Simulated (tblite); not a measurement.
# GFN1-xTB run of AsNH4S (SMILES N[AsH]S)

What is the electronic atomisation energy of AsNH4S at GFN1-xTB? Input form: a Python script.

The results are computed with tblite 0.8.0.

19 further runs of the same task are left out: 19 set aside as unsound or not needed.

## (1) The molecule

AsNH4S: 7 atoms, total charge 0, spin state singlet. SMILES: `N[AsH]S`. The shape was relaxed beforehand at GFN1-xTB. This is one conformer, not always the lowest.

Bond lengths: N1–As2 1.889 Å, As2–S3 2.188 Å, N1–H4 1.009 Å, N1–H5 1.009 Å, As2–H6 1.508 Å, S3–H7 1.315 Å. Angles: N1–As2–S3 96.7°, N1–As2–H6 91.1°, S3–As2–H6 93.0°, As2–N1–H4 109.8°, As2–N1–H5 110.5°, As2–S3–H7 97.1°, H4–N1–H5 107.0°.

## (2) The harmonic vibrations at GFN1-xTB

start.xyz

```xyz
7
start geometry
N     -1.002713     0.301989    -0.713439
As     0.038679     0.293851     0.862077
S      1.776886    -0.727963     0.012805
H     -1.329133    -0.631986    -0.913145
H     -1.820136     0.880920    -0.592787
H      0.585933     1.661574     0.540822
H      1.750494    -1.778385     0.803657
```

run.py

```python
"""GFN1-xTB harmonic vibrations"""
import json
import numpy as np
from tblite.interface import Calculator
from tblite.interface import symbols_to_numbers
from ase.data import atomic_masses

symbols = list(map(str, np.loadtxt("start.xyz", skiprows=2, usecols=0, dtype=str, ndmin=1)))
numbers = np.array(symbols_to_numbers(symbols))
positions = np.loadtxt("start.xyz", skiprows=2, usecols=(1, 2, 3), ndmin=2) / 0.5291772

calc = Calculator("GFN1-xTB", numbers, positions, charge=0, uhf=0)
calc.set("verbosity", 0)
calc.set("accuracy", 0.01)
sp = calc.singlepoint()
h = 0.005  # bohr
n = positions.size
H, D = np.zeros((n, n)), np.zeros((n, 3))
for a in range(n):
    g, d = [], []
    for sign in (1, -1):
        x = positions.ravel().copy()
        x[a] += sign * h
        calc.update(x.reshape(-1, 3))
        y = calc.singlepoint()
        g.append(y.get('gradient').ravel())
        d.append(y.get('dipole'))
    H[a], D[a] = (g[0] - g[1]) / (2 * h), (d[0] - d[1]) / (2 * h)
mass = np.repeat(atomic_masses[numbers], 3)
H = (H + H.T) / 2 / np.sqrt(np.outer(mass, mass))
# project out translations and rotations
com = positions - atomic_masses[numbers] @ positions / atomic_masses[numbers].sum()
T = [np.tile(v, len(numbers)) for v in np.eye(3)] + [np.cross(com, v).ravel() for v in np.eye(3)]
U, sv, _ = np.linalg.svd((np.array(T) * np.sqrt(mass)).T)
Q = U[:, (sv > 1e-3 * sv.max()).sum():]
w, V = np.linalg.eigh(Q.T @ H @ Q)
freq = np.sign(w) * np.sqrt(np.abs(w)) * 5140.487
inten = (((Q @ V).T / np.sqrt(mass)) @ D) ** 2
inten = inten.sum(axis=1) * 974.88
print(f"E = {sp.get('energy'):.8f} Eh, max gradient {np.abs(sp.get('gradient')).max():.2e} Eh/bohr")
print("mode   frequency/cm^-1   IR/(km/mol)")
for i, (v, s) in enumerate(zip(freq, inten), 1):
    print(f"{i:4d} {v:14.2f} {s:14.3f}")
zpe = freq[freq > 0].sum() / 2 / 219474.63
print(f"imaginary modes: {(freq < -10).sum()}, zero-point energy {zpe:.6f} Eh = {zpe * 627.5095:.4f} kcal/mol")
out = {k: np.asarray(sp.get(k)).tolist() for k in ("energy", "gradient", "charges", "dipole", "orbital-energies", "orbital-occupations")}
out.update(symbols=symbols, positions=(positions * 0.529177210903).tolist(), frequencies=freq.tolist(), intensities=inten.tolist(), zpe=zpe)
json.dump(out, open("results.json", "w"))
```

On the command line:

```console
python run.py
```

What it wrote:

```text
E = -11.46069449 Eh, max gradient 1.29e-05 Eh/bohr
mode   frequency/cm^-1   IR/(km/mol)
   1          52.52         26.711
   2         131.16         68.564
   3         242.57         17.104
   4         424.94         40.316
   5         553.31        108.449
   6         647.63          3.698
   7         723.39        133.952
   8         785.33        121.331
   9         827.84         63.390
  10         905.33         82.848
  11        1510.16         79.133
  12        1980.83        645.090
  13        2670.34        206.814
  14        3456.40          7.611
  15        3516.61          3.298
imaginary modes: 0, zero-point energy 0.041983 Eh = 26.3447 kcal/mol
```

It took 0.39 s on 1 thread of Intel Xeon at 2.70GHz, shared host.

## (3) The As atom: the energy at GFN1-xTB

script.py

```python
import json
import numpy as np
from tblite.interface import Calculator

symbols = ["As"]
numbers = np.array([33])
positions = np.array([
    [0.000000, 0.000000, 0.000000],
]) / 0.5291772  # angstrom to bohr

xtb = Calculator("GFN1-xTB", numbers, positions, charge=0, uhf=3)
xtb.set("verbosity", 0)
xtb.set("accuracy", 0.1)
xtb.add("spin-polarization", 1.0)
result = xtb.singlepoint()

print(f"E(total): {result.get('energy'):.8f} Eh")
eps = np.atleast_2d(result.get("orbital-energies")) * 27.211386
occ = np.atleast_2d(result.get("orbital-occupations"))
filled = occ.sum(axis=0) if eps.shape[0] == 1 else occ[0]
homo = np.nonzero(filled > 0.5)[0].max()
print("  MO   occupation   energy/eV")
for i in range(max(0, homo - 4), min(eps.shape[1], homo + 5)):
    print(f"{i + 1:4d} {filled[i]:10.4f} {eps[0, i]:12.4f}")
mu = result.get("dipole") * 2.541746
print(f"|mu|: {np.linalg.norm(mu):.4f} D, components " + " ".join(f"{c:.4f}" for c in mu))
q = result.get("charges")
print("Charges:", " ".join(f"{s}{i + 1}={c:+.4f}" for i, (s, c) in enumerate(zip(symbols, q))))
out = {k: np.asarray(result.get(k)).tolist() for k in ("energy", "gradient", "charges", "dipole", "orbital-energies", "orbital-occupations")}
out.update(symbols=symbols, positions=(positions * 0.529177210903).tolist())
json.dump(out, open("results.json", "w"))
```

Run the same way, it converges to -2.26048 Eh (log not shown).

## (4) The H atom: a single-point energy at GFN1-xTB

script.py

```python
import json
import numpy as np
from tblite.interface import Calculator

symbols = ["H"]
numbers = np.array([1])
positions = np.array([
    [0.000000, 0.000000, 0.000000],
]) / 0.5291772

calc = Calculator("GFN1-xTB", numbers, positions, charge=0, uhf=1)
calc.set("accuracy", 0.1)
calc.add("spin-polarization", 1.0)
wfn = calc.singlepoint()

print(f"E(total): {wfn.get('energy') * 27.211386:.8f} eV")
eps = np.atleast_2d(wfn.get("orbital-energies")) * 27.211386
occ = np.atleast_2d(wfn.get("orbital-occupations"))
filled = occ.sum(axis=0) if eps.shape[0] == 1 else occ[0]
homo = np.nonzero(filled > 0.5)[0].max()
print("  MO   occupation   energy/eV")
for i in range(max(0, homo - 4), min(eps.shape[1], homo + 5)):
    print(f"{i + 1:4d} {filled[i]:10.4f} {eps[0, i]:12.4f}")
mu = wfn.get("dipole") * 2.541746
print(f"|mu|: {np.linalg.norm(mu):.4f} D, components " + " ".join(f"{c:.4f}" for c in mu))
q = wfn.get("charges")
print("Charges:", " ".join(f"{s}{i + 1}={c:+.4f}" for i, (s, c) in enumerate(zip(symbols, q))))
out = {k: np.asarray(wfn.get(k)).tolist() for k in ("energy", "gradient", "charges", "dipole", "orbital-energies", "orbital-occupations")}
out.update(symbols=symbols, positions=(positions * 0.529177210903).tolist())
json.dump(out, open("results.json", "w"))
```

Run the same way, it converges to -0.43724 Eh (log not shown).

## (5) The N atom: the energy at GFN1-xTB

xtb_job.py

```python
# GFN1-xTB single point
import json
import numpy as np
from tblite.interface import Calculator

symbols = ["N"]
numbers = np.array([7])
positions = np.array([  # bohr
    [0.000000, 0.000000, 0.000000],
])

calculator = Calculator("GFN1-xTB", numbers, positions, charge=0, uhf=3)
calculator.set("verbosity", 0)
calculator.set("accuracy", 0.1)
calculator.add("spin-polarization", 1.0)
sp = calculator.singlepoint()

print(f"total energy: {sp.get('energy'):.8f} Eh")
eps = np.atleast_2d(sp.get("orbital-energies")) * 27.211386
occ = np.atleast_2d(sp.get("orbital-occupations"))
filled = occ.sum(axis=0) if eps.shape[0] == 1 else occ[0]
homo = np.nonzero(filled > 0.5)[0].max()
print("  MO   occupation   energy/eV")
for i in range(max(0, homo - 4), min(eps.shape[1], homo + 5)):
    print(f"{i + 1:4d} {filled[i]:10.4f} {eps[0, i]:12.4f}")
mu = sp.get("dipole") * 2.541746
print(f"dipole: {np.linalg.norm(mu):.4f} D, components " + " ".join(f"{c:.4f}" for c in mu))
q = sp.get("charges")
print("Charges:", " ".join(f"{s}{i + 1}={c:+.4f}" for i, (s, c) in enumerate(zip(symbols, q))))
out = {k: np.asarray(sp.get(k)).tolist() for k in ("energy", "gradient", "charges", "dipole", "orbital-energies", "orbital-occupations")}
out.update(symbols=symbols, positions=(positions * 0.529177210903).tolist())
json.dump(out, open("results.json", "w"))
```

On the command line:

```console
python xtb_job.py
```

What it wrote:

```text
total energy: -3.00978292 Eh
  MO   occupation   energy/eV
   1     1.0000     -22.3029
   2     1.0000     -14.9669
   3     1.0000     -14.9669
   4     1.0000     -14.9669
dipole: 0.0000 D, components 0.0000 0.0000 0.0000
Charges: N1=+0.0000
```

It took 0.29 s on 1 thread of Intel Xeon at 2.70GHz, shared host.

## (6) The S atom: the energy at GFN1-xTB

xtb_job.py

```python
import json
import numpy as np
from tblite.interface import Calculator

symbols = ["S"]
numbers = np.array([16])
positions = np.array([
    [0.000000, 0.000000, 0.000000],
]) / 0.529177210903

calc = Calculator("GFN1-xTB", numbers, positions, charge=0, uhf=2)
calc.set("verbosity", 0)
calc.set("accuracy", 0.1)
calc.add("spin-polarization", 1.0)
result = calc.singlepoint()

print(f"Energy: {result.get('energy') * 2625.4996:.8f} kJ/mol")
eps = np.atleast_2d(result.get("orbital-energies")) * 27.211386
occ = np.atleast_2d(result.get("orbital-occupations"))
filled = occ.sum(axis=0) if eps.shape[0] == 1 else occ[0]
homo = np.nonzero(filled > 0.5)[0].max()
print(f"HOMO {eps[0, homo]:.4f} eV")
if homo + 1 < eps.shape[1]:
    print(f"LUMO {eps[0, homo + 1]:.4f} eV, gap {eps[0, homo + 1] - eps[0, homo]:.4f} eV")
mu = result.get("dipole") * 2.541746
print(f"Dipole moment: {np.linalg.norm(mu):.4f} D, components " + " ".join(f"{c:.4f}" for c in mu))
q = result.get("charges")
print("Charges:", " ".join(f"{s}{i + 1}={c:+.4f}" for i, (s, c) in enumerate(zip(symbols, q))))
out = {k: np.asarray(result.get(k)).tolist() for k in ("energy", "gradient", "charges", "dipole", "orbital-energies", "orbital-occupations")}
out.update(symbols=symbols, positions=(positions * 0.529177210903).tolist())
json.dump(out, open("results.json", "w"))
```

Run the same way, it converges to -3.56511 Eh (log not shown).

## (7) Summary of results

Level: GFN1-xTB.

| quantity | value |
| --- | --- |
| molecule: total energy | -11.46069 Eh |
| molecule: dipole moment | 2.74 D |
| molecule: HOMO energy | -10.68 eV |
| molecule: LUMO energy | -5.61 eV |
| molecule: HOMO–LUMO gap | 5.07 eV |
| molecule: largest force on an atom | 0.001 eV/Å |
| molecule: lowest harmonic wavenumber | 53 cm⁻¹ |
| molecule: highest harmonic wavenumber | 3517 cm⁻¹ |
| molecule: zero-point energy | 110.2 kJ/mol |
| As atom: total energy | -2.26048 Eh |
| As atom: dipole moment | 0.00 D |
| As atom: HOMO energy (as the program lists it) | -9.38 eV |
| As atom: LUMO energy (as the program lists it) | -2.25 eV |
| As atom: largest force on an atom | 0.000 eV/Å |
| H atom: total energy | -0.43724 Eh |
| H atom: dipole moment | 0.00 D |
| H atom: HOMO energy (as the program lists it) | -12.87 eV |
| H atom: largest force on an atom | 0.000 eV/Å |
| N atom: total energy | -3.00978 Eh |
| N atom: dipole moment | 0.00 D |
| N atom: HOMO energy (as the program lists it) | -14.97 eV |
| N atom: largest force on an atom | 0.000 eV/Å |
| S atom: total energy | -3.56511 Eh |
| S atom: dipole moment | 0.00 D |
| S atom: HOMO energy (as the program lists it) | -12.96 eV |
| S atom: LUMO energy (as the program lists it) | -2.37 eV |
| electronic atomisation energy | 23.847 eV |

In words: Taking the molecule apart into free atoms costs 23.85 eV (2301 kJ/mol), before zero-point energy and without spin-orbit coupling. Tight-binding and semi-empirical models aren't fitted to free atoms, so this value can be far from the true one. All 15 modes (molecule) are real, so the shape is a minimum at this level. Mulliken charges (molecule) run from -0.48 on N1 to +0.19 on H5.
